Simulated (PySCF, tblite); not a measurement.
**C₆H₉GeN: geometry, infrared bands and NMR shifts**

What infrared bands and NMR shifts should C₆H₉GeN (`C#C[C@@H]1C[N](C=C)[GeH2]1`) show?

Programs: tblite 0.8.0 and PySCF 2.14.0, with density-fitted response routines of our own. Each step states its level of theory. These are calculated values for one molecule in the gas phase, unless marked as measured. Atoms count from 0, in the outputs and in this text.

### 1 Starting geometry

17 atoms, charge 0, multiplicity 1; geometry from: force field or distance geometry start.

Bonds of the start (Å): C0–C1 1.19, C1–C2 1.46, C2–C3 1.50, C3–N4 1.46, N4–C5 1.41, C5–C6 1.32, N4–Ge7 1.84, Ge7–C2 1.94, C0–H8 1.06, C2–H9 1.11, C3–H10 1.09, C3–H11 1.14, C5–H12 1.09, C6–H13 1.10, C6–H14 1.10, Ge7–H15 1.53, Ge7–H16 1.53.

### 2 Geometry optimisation with GFN2-xTB

Job settings and geometry (Å):

```
{"job": {"kind": "relax", "xc": "GFN2-xTB", "basis": "xTB"}, "charge": 0, "multiplicity": 1}
C     -3.676400    -0.366100     0.244300
C     -2.512000    -0.106700     0.259200
C     -1.087800     0.205600     0.313200
C     -0.266700    -0.253100    -0.851300
N      0.895600    -0.183200     0.029800
C      2.205500     0.350400     0.011900
C      2.533900     1.501700     0.567300
Ge    -0.069800    -1.130300     1.276300
H     -4.709400    -0.604200     0.223400
H     -0.941000     1.253500     0.637600
H     -0.257500     0.379300    -1.742100
H     -0.463000    -1.352200    -1.057700
H      3.002100    -0.213400    -0.468300
H      3.586700     1.817300     0.503900
H      1.806400     2.139300     1.085600
H     -0.279400    -2.589100     0.858700
H      0.225600    -0.836900     2.747700
```

Run with:

```bash
> OMP_NUM_THREADS=1 python probes_run.py task.json out
```

This one command runs all jobs of the session in turn.

The program printed:

```text
step      E/eV     max force
  0    -600.96781    4.630
  1    -601.30619    3.994
  2    -601.35216    7.634
  3    -601.60393    1.336
  4    -601.70616    1.136
  5    -601.83812    1.168
  6    -601.90741    0.805
  7    -601.96813    0.753
  8    -602.02433    0.893
  9    -602.06871    0.797
 10    -602.10561    0.412
 11    -602.13837    0.613
 12    -602.17317    0.854
 13    -602.21057    0.703
 14    -602.24527    0.572
 15    -602.27045    0.389
 16    -602.28727    0.338
 17    -602.30102    0.304
 18    -602.31455    0.323
 19    -602.32787    0.254
 20    -602.34058    0.264
 21    -602.35373    0.254
 22    -602.36599    0.295
 23    -602.37703    0.323
 24    -602.38819    0.276
 25    -602.39894    0.313
 26    -602.40799    0.313
 27    -602.41587    0.308
 28    -602.42246    0.172
 29    -602.42756    0.187
 30    -602.43224    0.154
 31    -602.43716    0.207
 32    -602.44234    0.169
 33    -602.44744    0.226
 34    -602.45233    0.272
 35    -602.45730    0.203
 36    -602.46259    0.177
 37    -602.46668    0.139
 38    -602.47002    0.146
 39    -602.47356    0.172
 40    -602.47759    0.174
 41    -602.48220    0.154
 42    -602.48714    0.203
 43    -602.49225    0.230
 44    -602.49738    0.192
 45    -602.50171    0.220
 46    -602.50584    0.190
 47    -602.51045    0.218
 48    -602.51843    0.256
 49    -602.52564    0.278
 50    -602.53671    0.306
 51    -602.54953    0.386
 52    -602.56825    0.457
 53    -602.56755    1.025
 54    -602.60605    0.401
 55    -602.62207    0.476
 56    -602.64221    0.466
 57    -602.65657    0.444
 58    -602.67967    0.345
 59    -602.70848    0.467
 60    -602.72585    0.447
 61    -602.73786    0.400
 62    -602.74652    0.358
 63    -602.75783    0.279
 64    -602.77113    0.252
 65    -602.78442    0.292
 66    -602.80198    0.356
 67    -602.82009    0.295
 68    -602.83411    0.221
 69    -602.84153    0.301
 70    -602.84374    0.384
 71    -602.85298    0.323
 72    -602.86135    0.224
 73    -602.87187    0.282
 74    -602.87853    0.284
 75    -602.88181    0.181
 76    -602.88627    0.134
 77    -602.89153    0.140
 78    -602.89518    0.122
 79    -602.89733    0.187
 80    -602.89917    0.128
 81    -602.90079    0.121
 82    -602.90321    0.098
 83    -602.90640    0.134
 84    -602.91073    0.130
 85    -602.91438    0.142
 86    -602.91728    0.111
 87    -602.92010    0.112
 88    -602.92349    0.194
 89    -602.92839    0.202
 90    -602.93358    0.222
 91    -602.93889    0.210
 92    -602.94454    0.274
 93    -602.95224    0.231
 94    -602.95763    0.394
 95    -602.96446    0.254
 96    -602.96748    0.137
 97    -602.97018    0.127
 98    -602.97166    0.135
 99    -602.97353    0.099
100    -602.97633    0.116
101    -602.97811    0.121
102    -602.98002    0.252
103    -602.98153    0.183
104    -602.98303    0.151
105    -602.98515    0.141
106    -602.98824    0.170
107    -602.99359    0.328
108    -602.99758    0.201
109    -603.00103    0.395
110    -603.00351    0.219
111    -603.00620    0.131
112    -603.00919    0.119
113    -603.01145    0.091
114    -603.01244    0.073
115    -603.01370    0.098
116    -603.01490    0.097
117    -603.01577    0.061
118    -603.01622    0.047
119    -603.01653    0.046
120    -603.01688    0.060
121    -603.01730    0.045
122    -603.01758    0.038
123    -603.01780    0.031
124    -603.01797    0.023
125    -603.01807    0.025
126    -603.01813    0.018
127    -603.01819    0.018
128    -603.01825    0.018
129    -603.01831    0.021
130    -603.01837    0.018
131    -603.01842    0.014
132    -603.01848    0.018
133    -603.01855    0.019
134    -603.01864    0.021
135    -603.01873    0.024
136    -603.01883    0.027
137    -603.01892    0.023
138    -603.01901    0.024
139    -603.01910    0.035
140    -603.01916    0.035
141    -603.01922    0.028
142    -603.01927    0.019
143    -603.01932    0.016
144    -603.01937    0.017
145    -603.01940    0.017
146    -603.01943    0.010
147    -603.01944    0.008
```

Relaxation path: (not every step is listed)

| step | energy from step 0 (eV) | largest force (eV/Å) |
| --- | --- | --- |
| 0 | 0.0000 | 4.6299 |
| 1 | -0.3384 | 3.9936 |
| 2 | -0.3844 | 7.6344 |
| 3 | -0.6361 | 1.3362 |
| 4 | -0.7383 | 1.1365 |
| 5 | -0.8703 | 1.1683 |
| 6 | -0.9396 | 0.8047 |
| 7 | -1.0003 | 0.7532 |
| 8 | -1.0565 | 0.8931 |
| 21 | -1.3859 | 0.2538 |
| 34 | -1.4845 | 0.2720 |
| 47 | -1.5426 | 0.2180 |
| 60 | -1.7580 | 0.4468 |
| 73 | -1.9041 | 0.2819 |
| 86 | -1.9495 | 0.1112 |
| 99 | -2.0057 | 0.0994 |
| 112 | -2.0414 | 0.1193 |
| 125 | -2.0503 | 0.0246 |
| 138 | -2.0512 | 0.0242 |
| 142 | -2.0515 | 0.0193 |
| 143 | -2.0515 | 0.0160 |
| 144 | -2.0516 | 0.0175 |
| 145 | -2.0516 | 0.0169 |
| 146 | -2.0516 | 0.0104 |
| 147 | -2.0516 | 0.0078 |

Close pairs (by a distance rule), those that changed most:

| bond | before (Å) | after (Å) | change (Å) |
| --- | --- | --- | --- |
| C3–Ge7 | 2.310 | 2.505 | +0.195 |
| C2–Ge7 | 1.936 | 2.025 | +0.089 |
| C2–C3 | 1.497 | 1.546 | +0.049 |
| N4–C5 | 1.415 | 1.370 | -0.044 |
| C3–H11 | 1.135 | 1.096 | -0.040 |
| C6–H13 | 1.101 | 1.073 | -0.028 |
| C1–C2 | 1.459 | 1.433 | -0.026 |
| C6–H14 | 1.097 | 1.080 | -0.017 |

The end geometry stands in the next job.

### 3 Infrared spectrum with GFN2-xTB

Job settings and geometry (Å):

```
{"job": {"kind": "ir", "xc": "GFN2-xTB", "basis": "xTB"}, "charge": 0, "multiplicity": 1}
C     -3.352456    -1.392122    -0.329337
C     -2.559035    -0.557425     0.002929
C     -1.571983     0.410951     0.380674
C     -0.425627     0.584976    -0.641649
N      0.725474     0.331265     0.217754
C      2.019098     0.357740    -0.233470
C      3.069311     0.045506     0.516816
Ge    -0.178741    -0.132645     1.745480
H     -4.061882    -2.108424    -0.619198
H     -2.053597     1.361111     0.622357
H     -0.398505     1.588270    -1.080216
H     -0.499110    -0.143072    -1.457049
H      2.133638     0.670085    -1.265927
H      4.072186     0.096193     0.138790
H      2.932853    -0.267829     1.541345
H     -0.027600    -1.586147     2.167173
H      0.168979     0.753597     2.933080
```

The program printed:

```text
mode    cm-1     km/mol
  1      43.6      0.54
  2     101.6      2.59
  3     105.4      1.46
  4     148.8      1.76
  5     167.4     10.45
  6     193.4      0.77
  7     309.5      3.04
  8     344.0      8.13
  9     394.6     19.13
 10     465.0     26.86
 11     482.3     36.43
 12     503.2      5.32
 13     539.4     12.46
 14     576.2    278.93
 15     597.2     11.76
 16     641.9      0.86
 17     665.1     28.79
 18     672.3      9.06
 19     772.4     19.09
 20     802.4    267.39
 21     898.7     15.14
 22     951.9     19.73
 23     974.8     10.42
 24    1003.8      6.02
 25    1069.4     15.13
 26    1077.0      1.62
 27    1130.9     21.51
 28    1139.9      2.98
 29    1230.6     44.02
 30    1260.7     11.53
 31    1292.5     19.75
 32    1300.9    108.66
 33    1405.9     83.18
 34    1496.2      3.28
 35    1693.8    254.47
 36    1801.3    253.88
 37    1859.2    618.46
 38    2272.6     25.86
 39    2894.4     44.25
 40    2924.4     54.32
 41    2929.3     53.62
 42    3021.5     51.40
 43    3065.0     60.59
 44    3154.7     40.69
 45    3394.9      7.06
```

Which atoms move in the most intense modes:

| cm⁻¹ | km/mol | atoms |
| --- | --- | --- |
| 576 | 278.9 | H16 49 %, H15 34 % |
| 802 | 267.4 | H16 50 %, H15 46 % |
| 1301 | 108.7 | H11 23 %, C3 20 %, N4 20 %, H10 19 % |
| 1406 | 83.2 | H13 40 %, H14 31 %, C5 12 %, N4 10 % |
| 1694 | 254.5 | C5 54 %, C6 37 % |
| 1801 | 253.9 | H16 53 %, H15 46 % |
| 1859 | 618.5 | H15 53 %, H16 45 % |
| 3065 | 60.6 | H14 89 % |

### 4 Shielding tensors: PBE0/pcSseg-1

The job, as its differences from that of step 3:

```diff
@@ -1,2 +1,2 @@
-{"job": {"kind": "ir", "xc": "GFN2-xTB", "basis": "xTB"}, "charge": 0, "multiplicity": 1}
+{"job": {"kind": "nmr", "xc": "PBE0", "basis": "pcSseg-1"}, "charge": 0, "multiplicity": 1}
 C     -3.352456    -1.392122    -0.329337
```

With the program's defaults for keys left out, this is: GIAO PBE0/pcSseg-1 NMR shielding, non-relativistic, gas phase.

The program printed:

```text
coarse grid: 65864 points
cycle   1  E = -2364.7182270358  dE =  5.207e-01  |g| = 9.783e-01  |ddm| = 4.106e+00
cycle   2  E = -2364.6747822652  dE =  4.344e-02  |g| = 1.045e+00  |ddm| = 1.466e+00
cycle   3  E = -2364.8231199177  dE = -1.483e-01  |g| = 1.146e-01  |ddm| = 8.855e-01
cycle   4  E = -2364.8243019118  dE = -1.182e-03  |g| = 8.161e-02  |ddm| = 1.448e-01
cycle   5  E = -2364.8258734223  dE = -1.572e-03  |g| = 1.912e-02  |ddm| = 6.721e-02
cycle   6  E = -2364.8259555414  dE = -8.212e-05  |g| = 4.517e-03  |ddm| = 1.649e-02
cycle   7  E = -2364.8259598987  dE = -4.357e-06  |g| = 1.244e-03  |ddm| = 4.891e-03
final grid: 139632 points
cycle   8  E = -2364.8259354983  dE =  1.442e-07  |g| = 1.630e-03  |ddm| = 3.499e-03
cycle   9  E = -2364.8259348158  dE =  6.825e-07  |g| = 2.442e-03  |ddm| = 3.371e-03
cycle  10  E = -2364.8259360208  dE = -1.205e-06  |g| = 3.973e-04  |ddm| = 1.945e-03
cycle  11  E = -2364.8259360583  dE = -3.753e-08  |g| = 6.568e-05  |ddm| = 3.170e-04
cycle  12  E = -2364.8259360594  dE = -1.073e-09  |g| = 1.118e-05  |ddm| = 6.685e-05
cycle  13  E = -2364.8259360594  dE = -1.546e-11  |g| = 3.289e-06  |ddm| = 9.925e-06
converged SCF energy = -2364.8259360594

GIAO shielding tensors (ppm)
atom      isotropic    diamagn.    paramagn.     s11        s22        s33       span
  0 C      108.247     257.502    -149.255     41.498     47.678    235.565    194.067
  1 C       97.812     256.695    -158.883     -5.997      0.160    299.274    305.272
  2 C      164.477     253.597     -89.120    143.128    170.737    179.567     36.440
  3 C      122.642     245.275    -122.633     91.258    120.161    156.507     65.248
  4 N      186.500     332.483    -145.983    144.646    148.765    266.090    121.444
  5 C       39.657     249.707    -210.051    -68.863     58.733    129.100    197.963
  6 C      101.268     255.447    -154.178     11.327    126.591    165.888    154.561
  7 Ge    1371.803    2757.134   -1385.331   1300.407   1344.516   1470.487    170.079
  8 H       29.851      33.977      -4.126     24.940     25.049     39.564     14.623
  9 H       28.376      29.030      -0.654     23.405     28.071     33.653     10.248
 10 H       27.573      30.784      -3.211     23.632     26.611     32.475      8.842
 11 H       27.780      30.811      -3.031     23.863     27.249     32.229      8.366
 12 H       25.467      30.399      -4.932     23.113     24.606     28.681      5.569
 13 H       27.835      28.596      -0.761     25.662     25.901     31.941      6.278
 14 H       28.046      32.571      -4.525     25.514     25.606     33.018      7.503
 15 H       25.794      29.084      -3.290     20.515     20.637     36.228     15.712
 16 H       25.771      29.084      -3.313     20.021     20.401     36.892     16.871
```

Run time: 47 s. Hardware: 1 thread of Arm Neoverse V2, shared host; peak memory 1 GiB.

The references, computed at this level on geometries of the same kind, shield at (ppm): ¹H TMS 31.72, ¹³C TMS 186.9, ¹⁵N NH3 267.7, ⁷³Ge GeMe4 1331. Their shielding less the atom's gives the shift. The references are single molecules in the gas phase, so shifts against H2O, NH3, PH3, H3PO4 or CFCl3 are not on the usual liquid scales and can be off by tens of ppm.

| atoms | environment | σ (ppm) | δ (ppm) |
| --- | --- | --- | --- |
| C5 | alkene carbon bearing nitrogen | 39.7 | 147.3 |
| C1 | alkyne carbon | 97.8 | 89.1 |
| C6 | β carbon of an enol-ether or enamine type C=C | 101.3 | 85.7 |
| C0 | terminal alkyne carbon | 108.2 | 78.7 |
| C3 | sp3 CH2 bonded to N | 122.6 | 64.3 |
| C2 | propargylic sp3 CH bonded to Ge | 164.5 | 22.4 |
| H12 | hydrogen on an alkene carbon bearing nitrogen | 25.47 | 6.25 |
| H16 | hydrogen on a germanium bonded to C, N, in a 4-membered ring | 25.77 | 5.95 |
| H15 | hydrogen on a germanium bonded to C, N, in a 4-membered ring | 25.79 | 5.92 |
| H10 | hydrogen on an sp3 CH2 bonded to N | 27.57 | 4.14 |
| H11 | hydrogen on an sp3 CH2 bonded to N | 27.78 | 3.94 |
| H13 | hydrogen on a β carbon of an enol-ether or enamine type C=C | 27.83 | 3.88 |
| H14 | hydrogen on a β carbon of an enol-ether or enamine type C=C | 28.05 | 3.67 |
| H9 | hydrogen on a propargylic sp3 CH bonded to Ge | 28.38 | 3.34 |
| H8 | hydrogen on a terminal alkyne carbon | 29.85 | 1.87 |
| N4 | enamine nitrogen | 186.5 | 81.2 |
| Ge7 | germanium bonded to C, N, 2 H, in a 4-membered ring | 1372 | -41 |

Charges from the same density, by scheme (e):

| atoms | Mulliken | IAO | Hirshfeld | ESP fit |
| --- | --- | --- | --- | --- |
| C0 | -0.40 | -0.26 | -0.13 | -0.46 |
| C1 | 0.38 | -0.03 | -0.05 | -0.04 |
| C2 | -0.60 | -0.35 | -0.08 | 0.03 |
| C3 | 0.17 | -0.13 | -0.02 | -0.12 |
| N4 | -0.86 | -0.42 | -0.16 | -0.21 |
| C5 | 0.11 | -0.03 | -0.01 | 0.05 |
| C6 | -0.27 | -0.43 | -0.17 | -0.73 |
| Ge7 | 0.72 | 0.75 | 0.42 | 0.37 |

Mayer bond orders: C0–C1 2.48, C1–C2 0.94, C2–C3 0.94, C3–N4 0.93, N4–C5 1.05, C5–C6 1.87, N4–Ge7 0.78, Ge7–C2 0.87.

Ring of atoms C2, C3, N4, Ge7: NICS(0) -4.3, NICS(1) -1.0, NICS(1)zz 3.1 ppm (means of both faces).

Orbitals, density, ELF and potential are computed afterwards from the orbital file.

Frontier orbitals at PBE0/pcSseg-1, with the share of their density that lies nearest to each atom:

| orbital | energy (eV) | lies on |
| --- | --- | --- |
| HOMO | -5.63 | N4 35 %; C6 32 %; C5 10 % |
| LUMO | -0.53 | Ge7 29 %; H15, H16 about 15 % each; C2 12 % |

ELF in a plane through or near 6 of the atoms.

Values, 10 rows by 14 columns:
```
0.00 0.00 0.00 0.00 0.00 0.00 0.00 0.00 0.00 0.00 0.00 0.00 0.00 0.00
0.00 0.00 0.00 0.00 0.00 0.00 0.01 0.09 0.01 0.00 0.00 0.00 0.00 0.00
0.00 0.00 0.00 0.00 0.00 0.01 0.68 0.99 0.62 0.00 0.00 0.00 0.00 0.00
0.00 0.00 0.00 0.58 0.98 0.01 0.64 0.92 0.37 0.03 0.28 0.07 0.00 0.00
0.00 0.00 0.05 0.42 0.93 0.05 0.43 0.23 0.08 0.67 0.78 0.56 0.05 0.00
0.00 0.00 0.93 1.00 0.46 0.61 0.76 0.13 0.04 0.74 0.36 0.83 0.18 0.00
0.00 0.00 0.26 0.61 0.18 0.82 0.05 0.87 0.88 0.29 0.62 0.25 0.01 0.00
0.00 0.00 0.00 0.00 0.56 0.97 0.01 0.91 0.94 0.00 0.04 0.00 0.00 0.00
0.00 0.00 0.00 0.00 0.00 0.01 0.00 0.00 0.00 0.00 0.00 0.00 0.00 0.00
0.00 0.00 0.00 0.00 0.00 0.00 0.00 0.00 0.00 0.00 0.00 0.00 0.00 0.00
```
The map spans 14.1 Å across and 9.9 Å up, centred on the molecule. Atoms in the plane (x, y in Å): C0 (3.6, 0.0), C6 (-3.0, 0.1), H11 (0.7, -1.6), H13 (-4.0, -0.4), H14 (-3.0, 1.1), H15 (0.1, 2.3).

On the surface of density 0.002 e/bohr³ the electrostatic potential runs from -1.03 V near C6 to 1.44 V near Ge7.

### 5 Summary of results

| quantity | value |
| --- | --- |
| strongest single infrared mode (GFN2-xTB) | 1859 cm⁻¹, 618 km/mol |
| zero-point energy (GFN2-xTB) | 76.9 kcal/mol |
| ¹³C shifts against TMS (PBE0/pcSseg-1) | 147.3, 89.1, 85.7, 78.7, 64.3, 22.4 ppm |
| ¹H shifts against TMS (PBE0/pcSseg-1) | 6.25, 5.95, 5.92, 4.14, 3.94, 3.88, 3.67, 3.34, 1.87 ppm |
| ¹⁵N shifts against NH3 (PBE0/pcSseg-1) | 81.2 ppm |
| ⁷³Ge shifts against GeMe4 (PBE0/pcSseg-1) | -41 ppm |
| surface potential, least and greatest | -1.03 V and 1.44 V |

What this shows: Over 147 steps the energy fell by 2.052 eV; of the close pairs, C3–Ge7 changed most, 2.310 to 2.505 Å. All 45 modes are real, so the xTB geometry is a minimum. The strongest single mode, at 1859 cm⁻¹, moves mainly H15 and H16. Unscaled tight-binding wavenumbers are off by several per cent, some by more. Its intensities can rank the bands wrongly. C5 (alkene carbon bearing nitrogen) lies farthest downfield among carbon, at 147.3 ppm; an sp2 carbon further deshielded by the attached heteroatom. The most deshielded hydrogen is H12 (hydrogen on an alkene carbon bearing nitrogen), at 6.25 ppm: attached to an sp2 carbon and in the plane of the double bond. At PBE0/pcSseg-1: The widest tensor belongs to C1: span 305 ppm, with a paramagnetic part of -159 ppm. At PBE0/pcSseg-1, counted by nearest atom on the grid, the HOMO lies on N4 35 %; C6 32 %, the LUMO on Ge7 29 %; H15, H16 about 15 % each. Spin-orbit coupling is left out, which matters for shieldings and couplings at and beside the heavy atoms.
